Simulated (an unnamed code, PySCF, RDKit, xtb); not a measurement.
# ZnSiH3ClO: ranking a sample of isomers

A sample of isomers of ZnSiH3ClO is drawn. Aim: find which of them has the lowest free energy at 298.15 K, then its properties. The sample is small against all isomers, and the most stable one of this formula need not be in it. One structure proposed beforehand is put among the starts (marked given), to see whether the search confirms or beats it.

Plan: many cheap relaxations first (GFN2-xTB), then density-functional screening, relaxation at PBE0-D4/def2-SVP, vibrations and a final energy. The numbers are computed, not measured.

1 further run of the same task is left out (set aside as unsound or not needed).

## Step 1: Drawing up candidates

Isomers were drawn by moving bonds and hydrogen atoms under normal valences; this is a sample, not all of them. O–O, O–halogen and N–halogen bonds and N–N–N chains are not drawn. That gives 1 candidate.

```
label             SMILES     spin
 c397  [SiH3][O][Zn][Cl]  singlet
```

Candidates are built by distance geometry, with a force field where one applies, in up to four conformers (letters a to d). 5 more come from a given structure, shaken or with two atoms exchanged.

## Step 2: Cheap relaxation of all starts

All 9 starts are relaxed the same way. One of them, c497 (given structure shaken), in full:

File start.xyz:

```xyz
7
c497
Cl     1.207130    -3.375816    -1.033082
O     -0.255700     0.199576    -0.192898
Si    -0.221555     1.166911     0.285548
Zn     1.121618    -1.677261    -0.104420
H     -0.284537     2.310635    -0.468080
H      0.719165     2.327302     1.502634
H     -2.267235     0.673474     1.281702
```

Started as:

```sh
$ xtb start.xyz --gfn 2 --opt
```

Output, cut to the lines that bear on the results:

```text
* xtb version 6.7.1
[...]
          :  # basis functions                  31          :
[...]
          :  # electrons                        22          :
[...]
          :  Hamiltonian                  GFN2-xTB          :
[...]
          :  net charge                          0          :
          :  unpaired electrons                  0          :
[...]
   *** convergence criteria satisfied after 24 iterations ***
[...]
   *** GEOMETRY OPTIMIZATION CONVERGED AFTER 30 ITERATIONS ***
[...]
   *** convergence criteria satisfied after 3 iterations ***
[...]
         ::                     SUMMARY                     ::
         :::::::::::::::::::::::::::::::::::::::::::::::::::::
         :: total energy             -12.515128422546 Eh    ::
         :: gradient norm              0.000224443444 Eh/a0 ::
         :: HOMO-LUMO gap              2.845173585960 eV    ::
         ::.................................................::
         :: SCC energy               -12.563615223051 Eh    ::
         :: -> isotropic ES            0.099383294648 Eh    ::
         :: -> anisotropic ES          0.002711697427 Eh    ::
         :: -> anisotropic XC         -0.001749528786 Eh    ::
         :: -> dispersion             -0.004168260249 Eh    ::
         :: repulsion energy           0.048486800505 Eh    ::
         :: add. restraining           0.000000000000 Eh    ::
         :: total charge               0.000000000000 e     ::
         :::::::::::::::::::::::::::::::::::::::::::::::::::::
[...]
        11        2.0000           -0.4159659             -11.3190 (HOMO)
        12                         -0.3114077              -8.4738 (LUMO)
[...]
          | TOTAL ENERGY              -12.515128422546 Eh   |
          | GRADIENT NORM               0.000224443444 Eh/α |
          | HOMO-LUMO GAP               2.845173585960 eV   |
           -------------------------------------------------
[...]
```

## Step 3: What the search left

9 of the 9 relaxations converged; 6 ended on a minimum already found. 3 distinct structures remain:

```
label    start         SMILES after     spin  energy (kcal/mol)
c397a    given    [SiH3][O][Zn][Cl]  singlet                0.0
 c915  altered    [SiH3][O][Zn][Cl]  triplet               51.2
 c692  altered  [O][Zn][Cl][SiH3] ‡  singlet               64.5
```

‡ marks the bonded skeleton alone, with all bonds drawn single: no Lewis structure was assigned that passes a check against the bond lengths.

GFN2-xTB has no spin polarisation, so it can't rank spin states and is rough for open shells.

## Step 4: Screening with a density functional

A choice of the minima (the low ones first, few conformers of a pattern, up to a cap) and the lowest that fell apart get a single point at r2SCAN-D4/def2-SVP on the tight-binding geometry, and one at HF/STO-3G for comparison. The lowest singlets are also tried as triplets at the same geometry (label ending in t). The first, c397a:

File input.yaml:

```yaml
crystal:
  periodic: [false, false, false]
  atoms:
    - {symbol: Cl, position_ang: [1.547850, -3.510390, -0.984350]}
    - {symbol: O, position_ang: [-0.024110, -0.410250, -0.023270]}
    - {symbol: Si, position_ang: [-0.548870, 1.075390, 0.340020]}
    - {symbol: Zn, position_ang: [1.123810, -1.528030, -0.654160]}
    - {symbol: H, position_ang: [-0.604970, 1.879060, -0.886060]}
    - {symbol: H, position_ang: [0.374630, 1.691620, 1.298830]}
    - {symbol: H, position_ang: [-1.868340, 0.802600, 0.909000]}
basis:
  gaussian:
    orbitals: def2-SVP
scf:
  lower_state_search: off
output:
  orbitals: {seedname: orbitals}
hamiltonian:
  xc: {name: r2SCAN}
  dispersion: d4
```

Started as:

```sh
$ dft run input.yaml --threads 2 --pin off --max-ram 5220MiB --events-out events.jsonl --progress --plain --runs-dir runs
```

Output, cut to the lines that bear on the results:

```text
Warning: RAYON_NUM_THREADS=2 ignored (pool sized by the plan → 2); use --threads N
Functional definition: r2SCAN
  name "r2SCAN"
[...]
1066 factors; their error is unknown
[...]
mean field -70900.52759600 eV, -2605.5463310492 hartree, gradient 5.1e-6 eV, S^2 0.000000; 0 other end points of the search recorded, 0 dependent functions left out
reference -70900.52761251 eV, -2605.5463316559 hartree; 36, 36 occupied and 60, 60 virtual orbitals, 1066 factors
Total energy: -70900.56238049 eV, -2605.5476093559 hartree
Checks for a lower state left out: stability, starts, cluster_reference, orbital_swaps, neighbouring_geometries, increment
```

Wall time 1 s (2 threads of Intel Xeon 6975P-C (Granite Rapids), shared host).

Relative energies in kcal/mol, each column from its lowest structure that stays in one piece:

```
label               SMILES     spin  GFN2-xTB  HF/STO-3G  r2SCAN-D4/def2-SVP
c397a    [SiH3][O][Zn][Cl]  singlet       0.0       68.2                 0.0
 c915    [SiH3][O][Zn][Cl]  triplet      51.2        0.0                77.4
 c692  [O][Zn][Cl][SiH3] ‡  singlet      64.5      125.8               116.5
c692t  [O][Zn][Cl][SiH3] ‡  triplet         –          –               127.4
```

‡ marks the bonded skeleton alone, with all bonds drawn single: no Lewis structure was assigned that passes a check against the bond lengths.

## Step 5: Third filter: density-functional geometries

3 candidates are relaxed at PBE0-D4/def2-SVP (chosen among the lowest in one piece, with other spins of them). The first, c397a:

Changes to input.yaml since step 4:

```diff
@@ -15,6 +15,6 @@
   lower_state_search: off
-output:
-  orbitals: {seedname: orbitals}
+relax:
+  f_tol: 0.003
 hamiltonian:
-  xc: {name: r2SCAN}
+  xc: pbe0
   dispersion: d4
```

Started as:

```sh
$ dft run input.yaml --threads 2 --pin off --max-ram 5220MiB --events-out events.jsonl --progress --plain --runs-dir runs
```

Output, cut to the lines that bear on the results:

```text
Warning: RAYON_NUM_THREADS=2 ignored (pool sized by the plan → 2); use --threads N
[...]
Functional definition: PBE0
  name "PBE0"
[...]
954 factors; integrals over basis functions are off by at most 4.9e-4 eV
[...]
mean field -70886.89272541 eV, -2605.0452587972 hartree, gradient 1.1e-6 eV, S^2 0.000000; 0 other end points of the search recorded, 0 dependent functions left out
[...]
Atom 3 at     0.772963    -1.785763    -0.500186 Å, force     0.000015     0.000063     0.000033 eV/Å
Atom 4 at    -0.494668     1.774245    -0.954275 Å, force     0.000011     0.000043     0.000003 eV/Å
Atom 5 at     0.493385     1.584721     1.241925 Å, force     0.000072    -0.000041    -0.000025 eV/Å
Atom 6 at    -1.897542     1.280999     0.962874 Å, force    -0.000040    -0.000045     0.000027 eV/Å
Dipole moment:    -0.002723     0.053214     0.005774 e Å
Checks for a lower state left out: stability, starts, cluster_reference, orbital_swaps, neighbouring_geometries, increment
```

Run time: 16 s. Hardware: 2 threads of Intel Xeon 6975P-C (Granite Rapids), shared host.

Energy change by step (eV): 0.0000, -0.2589, -0.3474, -0.3829, -0.3866, -0.3897, -0.3954, -0.3972, -0.3973, -0.3976, -0.3977, -0.3977, -0.3976, -0.3977.

After the run. Bond lengths: O2–Si3 1.644 Å, Cl1–Zn4 2.092 Å, O2–Zn4 1.759 Å, Si3–H5 1.500 Å, Si3–H6 1.500 Å, Si3–H7 1.494 Å. Angles: Si3–O2–Zn4 142.3°, Cl1–Zn4–O2 177.0°, O2–Si3–H5 111.6°, O2–Si3–H6 111.7°, O2–Si3–H7 109.6°, H5–Si3–H6 107.2°, H5–Si3–H7 108.3°, H6–Si3–H7 108.3°.

## Step 6: Ranking at PBE0-D4/def2-SVP

```
label     spin  r2SCAN-D4/def2-SVP (kcal/mol)  PBE0-D4/def2-SVP, relaxed (kcal/mol)  time                             note
c397a  singlet                            0.0                                   0.0  16 s                                 
 c692  singlet                          116.5                                   0.1  68 s  rearranged to [SiH3][O][Zn][Cl]
 c915  triplet                           77.4                                  76.3  55 s
```

c397a: Bond lengths: O2–Si3 1.644 Å, Cl1–Zn4 2.092 Å, O2–Zn4 1.759 Å, Si3–H5 1.500 Å, Si3–H6 1.500 Å, Si3–H7 1.494 Å. Angles: Si3–O2–Zn4 142.3°, Cl1–Zn4–O2 177.0°, O2–Si3–H5 111.6°, O2–Si3–H6 111.7°, O2–Si3–H7 109.6°, H5–Si3–H6 107.2°, H5–Si3–H7 108.3°, H6–Si3–H7 108.3°.

c692: Bond lengths: O2–Si3 1.644 Å, Cl1–Zn4 2.092 Å, O2–Zn4 1.757 Å, Si3–H5 1.496 Å, Si3–H6 1.496 Å, Si3–H7 1.502 Å. Angles: Si3–O2–Zn4 143.5°, Cl1–Zn4–O2 177.3°, O2–Si3–H5 110.7°, O2–Si3–H6 110.7°, O2–Si3–H7 111.7°, H5–Si3–H6 108.3°, H5–Si3–H7 107.7°, H6–Si3–H7 107.7°.

c915: Bond lengths: O2–Si3 1.685 Å, Cl1–Zn4 2.332 Å, O2–Zn4 1.980 Å, Si3–H5 1.488 Å, Si3–H6 1.499 Å, Si3–H7 1.491 Å. Angles: Si3–O2–Zn4 142.2°, Cl1–Zn4–O2 70.6°, O2–Si3–H5 112.4°, O2–Si3–H6 102.6°, O2–Si3–H7 112.7°, H5–Si3–H6 109.1°, H5–Si3–H7 110.9°, H6–Si3–H7 108.9°.

## Step 7: Vibrations and thermal terms

The lowest few in one piece go on as finalists. Harmonic vibrations at PBE0-D4/def2-SVP test each finalist and give the zero-point energy and the thermal terms. The first, c397a:

File input.yaml:

```yaml
crystal:
  periodic: [false, false, false]
  atoms:
    - {symbol: Cl, position_ang: [2.058986, -3.277886, -1.203784]}
    - {symbol: O, position_ang: [-0.368315, -0.596434, 0.112729]}
    - {symbol: Si, position_ang: [-0.564809, 1.020119, 0.340726]}
    - {symbol: Zn, position_ang: [0.772963, -1.785763, -0.500186]}
    - {symbol: H, position_ang: [-0.494668, 1.774245, -0.954275]}
    - {symbol: H, position_ang: [0.493385, 1.584721, 1.241925]}
    - {symbol: H, position_ang: [-1.897542, 1.280999, 0.962874]}
basis:
  gaussian:
    orbitals: def2-SVP
hamiltonian:
  xc: {name: PBE0}
  dispersion: d4
scf:
  lower_state_search: "off"
phonons: {}
```

Started as:

```sh
$ dft run input.yaml --threads 2 --pin off --max-ram 5220MiB --events-out events.jsonl --progress --plain --runs-dir runs
```

Output, cut to the lines that bear on the results:

```text
Warning: RAYON_NUM_THREADS=2 ignored (pool sized by the plan → 2); use --threads N
Functional definition: PBE0
  name "PBE0"
[...]
960 factors; integrals over basis functions are off by at most 3.9e-4 eV
[...]
mean field -70887.29289843 eV, -2605.0599648845 hartree, gradient 3.6e-6 eV, S^2 0.000000; 0 other end points of the search recorded, 0 dependent functions left out
[...]
Atom 5 at     0.493385     1.584721     1.241925 Å, force     0.000088    -0.000089    -0.000004 eV/Å
Atom 6 at    -1.897542     1.280999     0.962874 Å, force    -0.000055    -0.000054    -0.000032 eV/Å
Dipole moment:    -0.002724     0.053213     0.005774 e Å
Vibrations: 34.51 57.20 119.99 138.95 381.54 551.02 729.43 738.88 946.03 953.67 1011.38 1046.87 2194.24 2201.77 2235.72 cm⁻¹, zero-point energy 0.827049 eV
Checks for a lower state left out: stability, starts, cluster_reference, orbital_swaps, neighbouring_geometries, increment
```

Wall time 41 s (2 threads of Intel Xeon 6975P-C (Granite Rapids), shared host).

## Step 8: c692 is a saddle point: moving off it

The lowest mode of c692 is imaginary, 35i cm⁻¹. The structure is pushed 0.25 Å along it and relaxed again.

File input.yaml:

```yaml
crystal:
  periodic: [false, false, false]
  atoms:
    - {symbol: Cl, position_ang: [-1.708425, -3.662414, 0.429404]}
    - {symbol: O, position_ang: [0.429571, -0.507183, -0.189609]}
    - {symbol: Si, position_ang: [0.441928, 1.127570, -0.133280]}
    - {symbol: Zn, position_ang: [-0.586360, -1.924879, 0.109028]}
    - {symbol: H, position_ang: [0.379988, 1.719018, -1.529249]}
    - {symbol: H, position_ang: [1.717757, 1.615001, 0.537087]}
    - {symbol: H, position_ang: [-0.723286, 1.664323, 0.665991]}
basis:
  gaussian:
    orbitals: def2-SVP
hamiltonian:
  xc: pbe0
  dispersion: d4
scf:
  lower_state_search: off
relax:
  f_tol: 0.003
```

Started as:

```sh
$ dft run input.yaml --threads 2 --pin off --max-ram 5220MiB --events-out events.jsonl --progress --plain --runs-dir runs
```

Output, cut to the lines that bear on the results:

```text
Warning: RAYON_NUM_THREADS=2 ignored (pool sized by the plan → 2); use --threads N
[...]
Functional definition: PBE0
  name "PBE0"
[...]
961 factors; integrals over basis functions are off by at most 4.5e-4 eV
[...]
mean field -70887.27618838 eV, -2605.0593508015 hartree, gradient 3.2e-6 eV, S^2 0.000000; 0 other end points of the search recorded, 0 dependent functions left out
[...]
Atom 3 at    -0.579519    -1.913917     0.155727 Å, force     0.000305     0.000880    -0.000073 eV/Å
Atom 4 at     0.195603     1.406916    -1.526548 Å, force    -0.000230    -0.000374     0.002710 eV/Å
Atom 5 at     1.772941     1.709067     0.292207 Å, force    -0.000328    -0.000719    -0.000452 eV/Å
Atom 6 at    -0.613102     1.855121     0.705579 Å, force    -0.001434     0.000285    -0.000430 eV/Å
Dipole moment:    -0.003747     0.052204    -0.011695 e Å
Checks for a lower state left out: stability, starts, cluster_reference, orbital_swaps, neighbouring_geometries, increment
```

It took 29 s on 2 threads of Intel Xeon 6975P-C (Granite Rapids), shared host.

The energy changes by -0.09 kcal/mol.

## Step 9: Zero-point energy and free-energy terms

At 298.15 K and 1 atm, ideal gas, rigid rotor and harmonic oscillator:

```
label             SMILES     spin  point group  lowest mode (cm⁻¹)  zero-point (kcal/mol)  G − E (kcal/mol)
c397a  [SiH3][O][Zn][Cl]  singlet           Cs                  35                   19.1              -1.7
 c915  [SiH3][O][Zn][Cl]  triplet           C1                  50                   18.5              -3.1
```

Chiral structures get −RT ln 2 for their mirror image.

## Step 10: Last filter: a higher level

Single points at CCSD(T)/def2-SVP + MP2/def2-TZVPP - MP2/def2-SVP on the refined geometries decide the order.

c397a, CCSD(T)/def2-SVP:

File input.yaml:

```yaml
crystal:
  periodic: [false, false, false]
  atoms:
    - {symbol: Cl, position_ang: [2.058986, -3.277886, -1.203784]}
    - {symbol: O, position_ang: [-0.368315, -0.596434, 0.112729]}
    - {symbol: Si, position_ang: [-0.564809, 1.020119, 0.340726]}
    - {symbol: Zn, position_ang: [0.772963, -1.785763, -0.500186]}
    - {symbol: H, position_ang: [-0.494668, 1.774245, -0.954275]}
    - {symbol: H, position_ang: [0.493385, 1.584721, 1.241925]}
    - {symbol: H, position_ang: [-1.897542, 1.280999, 0.962874]}
basis:
  gaussian:
    orbitals: def2-SVP
correlation:
  method: ccsd_t
  frozen_orbitals: {O: 1, Zn: 5, Si: 5, H: 0, Cl: 5}
```

Started as:

```sh
$ dft run input.yaml --threads 2 --pin off --max-ram 5220MiB --events-out events.jsonl --progress --plain --runs-dir runs
```

Output, cut to the lines that bear on the results:

```text
Warning: RAYON_NUM_THREADS=2 ignored (pool sized by the plan → 2); use --threads N
Functional definition: HF
  name "HF"
[...]
903 factors; integrals over basis functions are off by at most 1.2e-3 eV
[...]
mean field -70815.54208193 eV, -2602.4231710125 hartree, gradient 2.9e-6 eV, S^2 0.000000; 0 other end points of the search recorded, 0 dependent functions left out
16 core orbitals not correlated, not the lowest: weight in the atoms' cores, before any rotation towards them, 1.000 or more for the frozen orbitals, at most 0.000 for the correlated occupied ones
reference -70815.54208193 eV, -2602.4231710125 hartree; 20, 20 occupied and 60, 60 virtual orbitals, 903 factors
second order -21.19617523 eV of doubles, -0.00000000 eV of singles
cycle   1  -20.63878327 eV  change    5.6e-1 eV  update   1.3e-1
[...]
cycle  10  -21.40477178 eV  change   -1.7e-5 eV  update   1.4e-5
perturbative correction -0.51722747 eV, -0.0190077588 hartree
Total energy: -70837.46408117 eV, -2603.2287896255 hartree
```

Run time: 5.4 s. Hardware: 2 threads of Intel Xeon 6975P-C (Granite Rapids), shared host.

## Step 11: c397a at MP2/def2-TZVPP

Changes to input.yaml since step 10:

```diff
@@ -11,6 +11,3 @@
 basis:
-  gaussian:
-    orbitals: def2-SVP
-correlation:
-  method: ccsd_t
-  frozen_orbitals: {O: 1, Zn: 5, Si: 5, H: 0, Cl: 5}
+  gaussian: {orbitals: def2-TZVPP}
+correlation: {method: mp2, frozen_orbitals: {O: 1, Zn: 5, Si: 5, H: 0, Cl: 5}}
```

Started as:

```sh
$ dft run input.yaml --threads 2 --pin off --max-ram 5220MiB --events-out events.jsonl --progress --plain --runs-dir runs
```

Output, cut to the lines that bear on the results:

```text
Warning: RAYON_NUM_THREADS=2 ignored (pool sized by the plan → 2); use --threads N
Functional definition: HF
  name "HF"
[...]
1369 factors; integrals over basis functions are off by at most 1.2e-3 eV
[...]
mean field -70832.07836097 eV, -2603.0308680585 hartree, gradient 3.6e-6 eV, S^2 0.000000; 0 other end points of the search recorded, 0 dependent functions left out
16 core orbitals not correlated, not the lowest: weight in the atoms' cores, before any rotation towards them, 1.000 or more for the frozen orbitals, at most 0.000 for the correlated occupied ones
reference -70832.07836097 eV, -2603.0308680585 hartree; 20, 20 occupied and 185, 185 virtual orbitals, 1369 factors
second order -37.48471772 eV of doubles, -0.00000000 eV of singles
Total energy: -70869.56307869 eV, -2604.4084060267 hartree
```

Wall time 4.5 s (2 threads of Intel Xeon 6975P-C (Granite Rapids), shared host); peak memory 0.52 GiB.

## Step 12: c915 at CCSD(T)/def2-SVP

File input.yaml:

```yaml
crystal:
  periodic: [false, false, false]
  atoms:
    - {symbol: Cl, position_ang: [0.123721, -1.914804, -1.279429]}
    - {symbol: O, position_ang: [0.960404, -0.256320, 0.406253]}
    - {symbol: Si, position_ang: [-0.142137, 0.930787, -0.058121]}
    - {symbol: Zn, position_ang: [1.095987, -2.187322, 0.822310]}
    - {symbol: H, position_ang: [0.071044, 1.384529, -1.459262]}
    - {symbol: H, position_ang: [0.179450, 2.057704, 0.876000]}
    - {symbol: H, position_ang: [-1.557579, 0.515205, 0.156397]}
basis:
  gaussian:
    orbitals: def2-SVP
magnetization:
  spin_polarized: true
  initial_magnetization: 2
correlation:
  method: ccsd_t
  frozen_orbitals: {O: 1, Zn: 5, Si: 5, H: 0, Cl: 5}
scf:
  omitted_lower_state_checks: [cluster_reference]
```

Started as:

```sh
$ dft run input.yaml --threads 2 --pin off --max-ram 5220MiB --events-out events.jsonl --progress --plain --runs-dir runs
```

Output, cut to the lines that bear on the results:

```text
Warning: RAYON_NUM_THREADS=2 ignored (pool sized by the plan → 2); use --threads N
Functional definition: HF
  name "HF"
[...]
909 factors; integrals over basis functions are off by at most 1.2e-3 eV
[...]
mean field -70812.57608464 eV, -2602.3141726225 hartree, gradient 2.7e-6 eV, S^2 2.016029; 3 other end points of the search recorded, 0 dependent functions left out
16 core orbitals not correlated, not the lowest: weight in the atoms' cores, before any rotation towards them, 1.000 or more for the frozen orbitals, at most 0.000 for the correlated occupied ones
reference -70812.57608464 eV, -2602.3141726225 hartree; 21, 19 occupied and 59, 61 virtual orbitals, 909 factors
second order -20.00386197 eV of doubles, -0.00000000 eV of singles
cycle   1  -19.80406419 eV  change    2.0e-1 eV  update   1.3e-1
[...]
cycle  19  -20.74549375 eV  change   -4.0e-5 eV  update   2.2e-5
perturbative correction -0.56631046 eV, -0.0208115254 hartree
Total energy: -70833.88788885 eV, -2603.0973669816 hartree
Checks for a lower state left out: cluster_reference
```

Run time: 28 s. Hardware: 2 threads of Intel Xeon 6975P-C (Granite Rapids), shared host; peak memory 0.81 GiB.

## Step 13: Putting it together

Energies in kcal/mol from c397a; G adds the thermal terms to the CCSD(T)/def2-SVP + MP2/def2-TZVPP - MP2/def2-SVP energy. The columns left of the relaxed level are at the tight-binding geometries.

```
label             SMILES     spin  HF/STO-3G  r2SCAN-D4/def2-SVP  PBE0-D4/def2-SVP  HF/def2-SVP  MP2/def2-SVP  CCSD(T)/def2-SVP + MP2/def2-TZVPP - MP2/def2-SVP     G  share at equilibrium     T1
c397a  [SiH3][O][Zn][Cl]  singlet        0.0                 0.0               0.0          0.0           0.0                                               0.0   0.0               100.0 %  0.013
 c915  [SiH3][O][Zn][Cl]  triplet      -68.2                77.4              76.3         68.4          95.9                                              89.5  88.1               < 0.1 %  0.033
```

Lowest found: c397a, `[SiH3][O][Zn][Cl]`, a singlet of point group Cs. Bond lengths: O2–Si3 1.644 Å, Cl1–Zn4 2.092 Å, O2–Zn4 1.759 Å, Si3–H5 1.500 Å, Si3–H6 1.500 Å, Si3–H7 1.494 Å. Angles: Si3–O2–Zn4 142.3°, Cl1–Zn4–O2 177.0°, O2–Si3–H5 111.6°, O2–Si3–H6 111.7°, O2–Si3–H7 109.6°, H5–Si3–H6 107.2°, H5–Si3–H7 108.3°, H6–Si3–H7 108.3°.

```xyz
7

Cl    2.0590   -3.2779   -1.2038
O    -0.3683   -0.5964    0.1127
Si   -0.5648    1.0201    0.3407
Zn    0.7730   -1.7858   -0.5002
H    -0.4947    1.7742   -0.9543
H     0.4934    1.5847    1.2419
H    -1.8975    1.2810    0.9629
```

(Continued in part 2 of 2.)
